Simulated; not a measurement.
Debugging a ranking of structure types by relaxed energy of GaSb3 on several prototypes (the Python package of the program (0.2.0)).

Script `prototypes.py`:
```python
# -*- coding: utf-8 -*-
"""Relaxed energies of GaSb3 in several structure types."""

import csv

import dft
import numpy as np

config = {
    "functional": "r2scan",
    "cutoff": 650,
    "kspacing": 0.36,
    "occupations": "fermi_dirac",
    "sigma": 0.02,
}


def cu3au(first, second, a):
    return (
        dft.Lattice.cubic(a)
        .space_group(221)
        .atom(first, [0, 0, 0])
        .atom(second, [0, 0.5, 0.5])
    )


def reo3(first, second, a):
    return (
        dft.Lattice.cubic(a)
        .space_group(221)
        .atom(first, [0, 0, 0])
        .atom(second, [0.5, 0, 0])
    )


def fe3al(A, B, a):
    return (
        dft.Lattice.fcc(a)
        .space_group(225)
        .atom(A, [0, 0, 0])
        .atom(B, [0.5, 0.5, 0.5])
        .atom(B, [0.25, 0.25, 0.25])
        .primitive()
    )


def compute(name, crystal):
    calc = (
        crystal.calculation()
        .functional(config["functional"])
        .basis(config["cutoff"])
        .kpoints(spacing=config["kspacing"])
        .occupations(config["occupations"], width=config["sigma"])
        .pseudopotentials("gth")
        .stress()
        .band_table()
    )
    calc = calc.relax(force_tolerance=0.02, max_steps=30, cell=True)
    return calc.run(threads=1)


def gap_ev(outcome):
    # nan where the run reports no band edges: a metal, overlapping bands, or a gap that is small against the smearing
    edges = outcome.report.get("band_edges_ev")
    return edges[1] - edges[0] if edges else float("nan")


def pressure_gpa(outcome):
    return float(np.trace(outcome.report["stress_gpa"]) / 3)


def volume_per_atom(outcome):
    return abs(np.linalg.det(outcome.lattice.cell_ang)) / len(outcome.lattice.sites)

# a is a first guess in angstrom
phases = {}
phases["Cu3Au"] = cu3au("Ga", "Sb", 4.7)
phases["ReO3"] = reo3("Ga", "Sb", 5.13)
phases["Fe3Al"] = fe3al("Ga", "Sb", 7.46)

done = {}
for name, crystal in phases.items():
    done[name] = compute(name, crystal)
    print(f"{name}: {done[name].report['energy_sigma0_ev']:.4f} eV, {len(done[name].lattice.sites)} atoms")

energy = {name: o.report["energy_sigma0_ev"] / len(o.lattice.sites) for name, o in done.items()}
lowest = min(energy.values())
rows = [(name, len(o.lattice.sites), 1000 * (energy[name] - lowest), gap_ev(o), pressure_gpa(o), volume_per_atom(o)) for name, o in done.items()]
rows.sort(key=lambda row: row[2])
with open("prototypes.csv", "w", newline="") as handle:
    writer = csv.writer(handle)
    writer.writerow(["phase", "atoms", "dE (meV/atom)", "gap (eV)", "P (GPa)", "V (A^3/atom)"])
    writer.writerows([round(v, 4) if isinstance(v, float) else v for v in row] for row in rows)
print(open("prototypes.csv").read())
print("order:", " < ".join(row[0] for row in rows))
```

```console
$ python prototypes.py
Traceback (most recent call last):
  File "prototypes.py", line 83, in <module>
    done[name] = compute(name, crystal)
                 ~~~~~~~^^^^^^^^^^^^^^^
  File "prototypes.py", line 54, in compute
    .pseudopotentials("gth")
     ~~~~~~~~~~~~~~~~^^^^^^^
  ...
dft.errors.InputError: .pseudopotentials('gth'): not one of nc, nc_fr, paw, paw_fr, all_electron  [hamiltonian.pseudopotentials.kind]
$ echo $?
1
```
(Library frames cut from the traceback.)

What is wrong, and how is it mended?

The fault: that kind of potential isn't served. Mended:

`prototypes.py`:
```python
# -*- coding: utf-8 -*-
"""Relaxed energies of GaSb3 in several structure types."""

import csv

import dft
import numpy as np

config = {
    "functional": "r2scan",
    "cutoff": 650,
    "kspacing": 0.36,
    "occupations": "fermi_dirac",
    "sigma": 0.02,
}


def cu3au(first, second, a):
    return (
        dft.Lattice.cubic(a)
        .space_group(221)
        .atom(first, [0, 0, 0])
        .atom(second, [0, 0.5, 0.5])
    )


def reo3(first, second, a):
    return (
        dft.Lattice.cubic(a)
        .space_group(221)
        .atom(first, [0, 0, 0])
        .atom(second, [0.5, 0, 0])
    )


def fe3al(A, B, a):
    return (
        dft.Lattice.fcc(a)
        .space_group(225)
        .atom(A, [0, 0, 0])
        .atom(B, [0.5, 0.5, 0.5])
        .atom(B, [0.25, 0.25, 0.25])
        .primitive()
    )


def compute(name, crystal):
    calc = (
        crystal.calculation()
        .functional(config["functional"])
        .basis(config["cutoff"])
        .kpoints(spacing=config["kspacing"])
        .occupations(config["occupations"], width=config["sigma"])
        .stress()
        .band_table()
    )
    calc = calc.relax(force_tolerance=0.02, max_steps=30, cell=True)
    return calc.run(threads=1)


def gap_ev(outcome):
    # nan where the run reports no band edges: a metal, overlapping bands, or a gap that is small against the smearing
    edges = outcome.report.get("band_edges_ev")
    return edges[1] - edges[0] if edges else float("nan")


def pressure_gpa(outcome):
    return float(np.trace(outcome.report["stress_gpa"]) / 3)


def volume_per_atom(outcome):
    return abs(np.linalg.det(outcome.lattice.cell_ang)) / len(outcome.lattice.sites)

# a is a first guess in angstrom
phases = {}
phases["Cu3Au"] = cu3au("Ga", "Sb", 4.7)
phases["ReO3"] = reo3("Ga", "Sb", 5.13)
phases["Fe3Al"] = fe3al("Ga", "Sb", 7.46)

done = {}
for name, crystal in phases.items():
    done[name] = compute(name, crystal)
    print(f"{name}: {done[name].report['energy_sigma0_ev']:.4f} eV, {len(done[name].lattice.sites)} atoms")

energy = {name: o.report["energy_sigma0_ev"] / len(o.lattice.sites) for name, o in done.items()}
lowest = min(energy.values())
rows = [(name, len(o.lattice.sites), 1000 * (energy[name] - lowest), gap_ev(o), pressure_gpa(o), volume_per_atom(o)) for name, o in done.items()]
rows.sort(key=lambda row: row[2])
with open("prototypes.csv", "w", newline="") as handle:
    writer = csv.writer(handle)
    writer.writerow(["phase", "atoms", "dE (meV/atom)", "gap (eV)", "P (GPa)", "V (A^3/atom)"])
    writer.writerows([round(v, 4) if isinstance(v, float) else v for v in row] for row in rows)
print(open("prototypes.csv").read())
print("order:", " < ".join(row[0] for row in rows))
```

With that change:

Running `python prototypes.py` prints:
```text
Cu3Au: -23286.1312 eV, 4 atoms
ReO3: -23284.3520 eV, 4 atoms
Fe3Al: -23286.4056 eV, 4 atoms
phase,atoms,dE (meV/atom),gap (eV),P (GPa),V (A^3/atom)
Fe3Al,4,0.0,nan,0.0326,25.2408
Cu3Au,4,68.5959,nan,-0.0406,25.9558
ReO3,4,513.4128,nan,0.0035,38.448

order: Fe3Al < Cu3Au < ReO3
```

Total energies depend on the potentials; only differences at equal settings carry meaning. For the metals among these phases the mesh is modest: differences between phases can be off by up to 40 meV an atom. Pressure is positive in compression. Gaps and levels are Kohn-Sham values on a finite set of k-points, without spin-orbit coupling. The cells are built on prototypes, so most aren't the phase found in nature. Rows bear the name of their start, and a relaxation keeps or raises the symmetry. Differences under about 40 meV an atom lie within the error of mesh and functional. Finished in 94 s on 1 thread of Arm Neoverse V2, on a shared host, peak memory 0.95 GiB.

(A comment or docstring line of the script was reworded after the run, the code is as it ran; lines on the test bed's own set-up are left out of the output.)
